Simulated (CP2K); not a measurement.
**PM3 run of Si2H6SeO2 (SMILES O[SiH]([SeH])O[SiH3])**

Aim: the vertical ionisation energy of Si2H6SeO2 at PM3, from 2 runs. 

Program for the calculation: CP2K 2026.2.

6 further runs of the same task are left out: 3 that didn't finish, 3 set aside as unsound or not needed.

## 1. The structure to begin with

Si2H6SeO2: 11 atoms, total charge 0, spin state singlet. SMILES: `O[SiH]([SeH])O[SiH3]`. Geometry: a GFN2-xTB relaxation, a rough one for these elements and not checked as a minimum. This is one conformer, not always the lowest.

Bond lengths: O1–Si2 1.616 Å, Si2–Se3 2.295 Å, Si2–O4 1.601 Å, O4–Si5 1.630 Å, O1–H6 0.954 Å, Si2–H7 1.446 Å, Se3–H8 1.435 Å, Si5–H9 1.464 Å, Si5–H10 1.461 Å, Si5–H11 1.458 Å. Some angles: O1–Si2–Se3 109.2°, O1–Si2–O4 107.1°, Se3–Si2–O4 111.2°, Si2–O4–Si5 152.5°, O1–Si2–H7 114.7°, Se3–Si2–H7 107.8°, O4–Si2–H7 106.8°, Si2–O1–H6 121.7°, Si2–Se3–H8 96.0°, O4–Si5–H9 107.6°.

## 2. Energy and gradient at PM3

Contents of molecule.xyz:

```xyz
11

O     -0.912940     1.530530     1.087460
Si     0.072900     0.257080     1.221550
Se    -1.173450    -1.619250     1.658860
O      0.857660     0.120360    -0.167230
Si     0.917480    -0.153860    -1.772900
H     -1.631800     1.674180     1.697540
H      1.074590     0.373510     2.258020
H     -2.024020    -1.506220     0.509020
H      0.279710    -1.446880    -2.024760
H      0.188950     0.927880    -2.430780
H      2.350920    -0.157320    -2.036770
```

Contents of job.inp:

```
&GLOBAL
  PROJECT_NAME job
  RUN_TYPE ENERGY_FORCE
  PRINT_LEVEL MEDIUM
&END GLOBAL

&FORCE_EVAL
  METHOD QS
  &DFT
    CHARGE 0
    MULTIPLICITY 1
    &QS
      METHOD PM3
      EPS_DEFAULT 1.0E-10
      &SE
        &COULOMB
          CUTOFF [angstrom] 50
          RC_RANGE [angstrom] 0
        &END COULOMB
        &EXCHANGE
          CUTOFF [angstrom] 50
          RC_RANGE [angstrom] 0
        &END EXCHANGE
      &END SE
    &END QS
    &POISSON
      PERIODIC NONE
      POISSON_SOLVER ANALYTIC
    &END POISSON
    &SCF
      SCF_GUESS ATOMIC
      EPS_SCF 1.0E-06
      MAX_SCF 40
      &OT ON
        MINIMIZER DIIS
        PRECONDITIONER FULL_SINGLE_INVERSE
      &END OT
      &OUTER_SCF
        EPS_SCF 1.0E-06
        MAX_SCF 8
      &END OUTER_SCF
    &END SCF
    &PRINT
      &MOMENTS
        PERIODIC F
        REFERENCE COM
        MAX_MOMENT 1
      &END MOMENTS
      &MO_CUBES
        NLUMO 1
        NHOMO -1
        WRITE_CUBE F
      &END MO_CUBES
      &HIRSHFELD OFF
      &END HIRSHFELD
    &END PRINT
  &END DFT
  &SUBSYS
    &CELL
      ABC [angstrom] 14.4 13.3 14.7
      PERIODIC NONE
    &END CELL
    &TOPOLOGY
      COORD_FILE_NAME molecule.xyz
      COORD_FILE_FORMAT XYZ
      &CENTER_COORDINATES
      &END CENTER_COORDINATES
    &END TOPOLOGY
  &END SUBSYS
  &PRINT
    &FORCES ON
    &END FORCES
  &END PRINT
&END FORCE_EVAL
```

Command:

```sh
$ OMP_NUM_THREADS=1 cp2k.psmp -i job.inp -o job.out
```

What it wrote:

```text
CP2K| version string:                                       CP2K version 2026.2
[...]
 GLOBAL| Method name                                                        CP2K
[...]
 GLOBAL| Run type                                                   ENERGY_FORCE
[...]
                             - Atoms:                                         11
[...]
                             - Spherical basis functions:                     26
[...]
 Number of electrons:                                                         32
[...]
     1 OT DIIS     0.80E-01    0.0     0.28862134       -32.1179968396 -3.21E+01
[...]
    17 OT DIIS     0.80E-01    0.0     0.00000099       -37.5784063722 -2.81E-10
  *** SCF run converged in    17 steps ***
  Core-core repulsion energy [eV]:                           2014.59998321970465
  Core Hamiltonian energy [eV]:                             -1645.52492760148630
  Two-electron integral energy [eV]:                        -2783.27099226157907
  Electronic energy [eV]:                                   -3037.16042373227583
  Total energy [eV]:                                        -1022.56044051257118
  Atomic reference energy [eV]:                              1015.95230218582299
  Heat of formation [kcal/mol]:                              -152.38730203739837
[...]
 SE_DIPOLE| Moment [Debye]         -0.62636389      -2.10931564       1.17599854
 SE_DIPOLE| Derivative [a.u.]       0.00000000       0.00000000       0.00000000
 *** WARNING in qs_scf_post_se.F:140 :: Printing of MO cube files not ***
 *** implemented for Semi-Empirical method.                           ***
 ENERGY| Total FORCE_EVAL ( QS ) energy [hartree]            -37.578406372331493
 FORCES| Atomic forces [hartree/bohr]
 FORCES|   Atom     x               y               z               |f|
 FORCES|      1 -3.82621036E-02  3.86099564E-02  1.72324164E-03   5.43846198E-02
 FORCES|      2  2.59548100E-02 -1.25167553E-02  8.57792189E-04   2.88280615E-02
 FORCES|      3 -1.35957074E-02 -2.37355767E-02  1.10697766E-02   2.95086566E-02
 FORCES|      4  1.37849538E-02  5.25233990E-03  1.29943011E-02   1.96586848E-02
 FORCES|      5 -6.89472286E-03 -3.13730045E-04 -9.62369136E-04   6.96862857E-03
 FORCES|      6  7.54226709E-03 -4.98274972E-04 -6.64340594E-03   1.00632457E-02
 FORCES|      7  8.56751765E-03 -1.72218334E-03  1.62232314E-02   1.84271949E-02
 FORCES|      8 -2.25879561E-03 -4.72644949E-04 -2.84254487E-03   3.66136753E-03
 FORCES|      9 -2.94918085E-03 -9.92737090E-03 -8.87075015E-03   1.36360027E-02
 FORCES|     10 -3.14041198E-03  6.43291281E-03 -1.25832707E-02   1.44769905E-02
 FORCES|     11  1.12513738E-02 -1.10867286E-03 -1.09660022E-02   1.57504213E-02
 FORCES| Sum    -2.77555756E-16  1.04083409E-17 -2.22044605E-16
 FORCES| Total atomic force                                       3.55597157E-16
[...]
```

Wall time 0.72 s (1 thread of Arm Neoverse V1, shared host).

## 3. The doublet cation

molecule.xyz is that of step 2.

Contents of run.inp:

```
&GLOBAL
  PROJECT run
  RUN_TYPE ENERGY_FORCE
  PRINT_LEVEL MEDIUM
&END GLOBAL

&FORCE_EVAL
  METHOD QS
  &DFT
    CHARGE 1
    MULTIPLICITY 2
    UKS T
    &QS
      METHOD PM3
      EPS_DEFAULT 1.0E-10
      &SE
        &COULOMB
          CUTOFF [angstrom] 50
          RC_RANGE [angstrom] 0
        &END COULOMB
        &EXCHANGE
          CUTOFF [angstrom] 50
          RC_RANGE [angstrom] 0
        &END EXCHANGE
      &END SE
    &END QS
    &POISSON
      PERIODIC NONE
      POISSON_SOLVER ANALYTIC
    &END POISSON
    &SCF
      SCF_GUESS ATOMIC
      EPS_SCF 1.0E-06
      MAX_SCF 30
      &OT ON
        MINIMIZER DIIS
        PRECONDITIONER FULL_ALL
      &END OT
      &OUTER_SCF
        EPS_SCF 1.0E-06
        MAX_SCF 10
      &END OUTER_SCF
    &END SCF
    &PRINT
      &MOMENTS
        PERIODIC F
        REFERENCE COM
        MAX_MOMENT 1
      &END MOMENTS
      &MO_CUBES
        NLUMO 3
        NHOMO -1
        WRITE_CUBE F
      &END MO_CUBES
      &HIRSHFELD OFF
      &END HIRSHFELD
    &END PRINT
  &END DFT
  &SUBSYS
    &CELL
      ABC [angstrom] 14.4 13.3 14.7
      PERIODIC NONE
    &END CELL
    &TOPOLOGY
      COORD_FILE_NAME molecule.xyz
      COORD_FILE_FORMAT XYZ
      &CENTER_COORDINATES
      &END CENTER_COORDINATES
    &END TOPOLOGY
  &END SUBSYS
  &PRINT
    &FORCES ON
    &END FORCES
  &END PRINT
&END FORCE_EVAL
```

Command:

```sh
$ OMP_NUM_THREADS=1 cp2k.psmp -i run.inp -o run.out
```

What it wrote (excerpt; [...] marks lines left out):

```text
CP2K| version string:                                       CP2K version 2026.2
[...]
 GLOBAL| Method name                                                        CP2K
[...]
 GLOBAL| Run type                                                   ENERGY_FORCE
[...]
                             - Atoms:                                         11
[...]
                             - Spherical basis functions:                     26
[...]
 Number of electrons:                                                         16
[...]
     1 OT DIIS     0.15E+00    0.0     0.18666004       -31.7067577454 -3.17E+01
[...]
    23 OT DIIS     0.15E+00    0.0     0.00000093       -37.2819704134 -1.62E-09
  *** SCF run converged in    23 steps ***
  Core-core repulsion energy [eV]:                           2014.59998321970465
  Core Hamiltonian energy [eV]:                             -1603.14285982444972
  Two-electron integral energy [eV]:                        -2851.90226248522004
  Electronic energy [eV]:                                   -3029.09399106705951
  Total energy [eV]:                                        -1014.49400784735485
  Atomic reference energy [eV]:                              1015.95230218582299
  Heat of formation [kcal/mol]:                                33.62906900965593
[...]
 SE_DIPOLE| Moment [Debye]          1.23362310      -0.13143437      -0.95314440
 SE_DIPOLE| Derivative [a.u.]       0.00000000       0.00000000       0.00000000
 *** WARNING in qs_scf_post_se.F:140 :: Printing of MO cube files not ***
 *** implemented for Semi-Empirical method.                           ***
 ENERGY| Total FORCE_EVAL ( QS ) energy [hartree]            -37.281970413755374
[...]
```

It took 1.1 s on 1 thread of Arm Neoverse V1, shared host.

## 4. Summary of results

At PM3:

| quantity | value |
| --- | --- |
| singlet Si2H6SeO2: total energy | -37.57841 Eh |
| singlet Si2H6SeO2: dipole moment | 2.49 D |
| singlet Si2H6SeO2: heat of formation at this unrelaxed shape | -152.4 kcal/mol |
| singlet Si2H6SeO2: largest force on an atom | 2.797 eV/Å |
| doublet cation: total energy | -37.28197 Eh |
| doublet cation: heat of formation at this unrelaxed shape | 33.6 kcal/mol |
| doublet cation: largest force on an atom | 3.144 eV/Å |
| vertical ionisation energy (to the doublet cation) | 8.066 eV |

The vertical ionisation energy comes to 8.07 eV (186 kcal/mol). The largest force (singlet Si2H6SeO2) is 2.80 eV/Å: the shape isn't a stationary point for this species at this level.
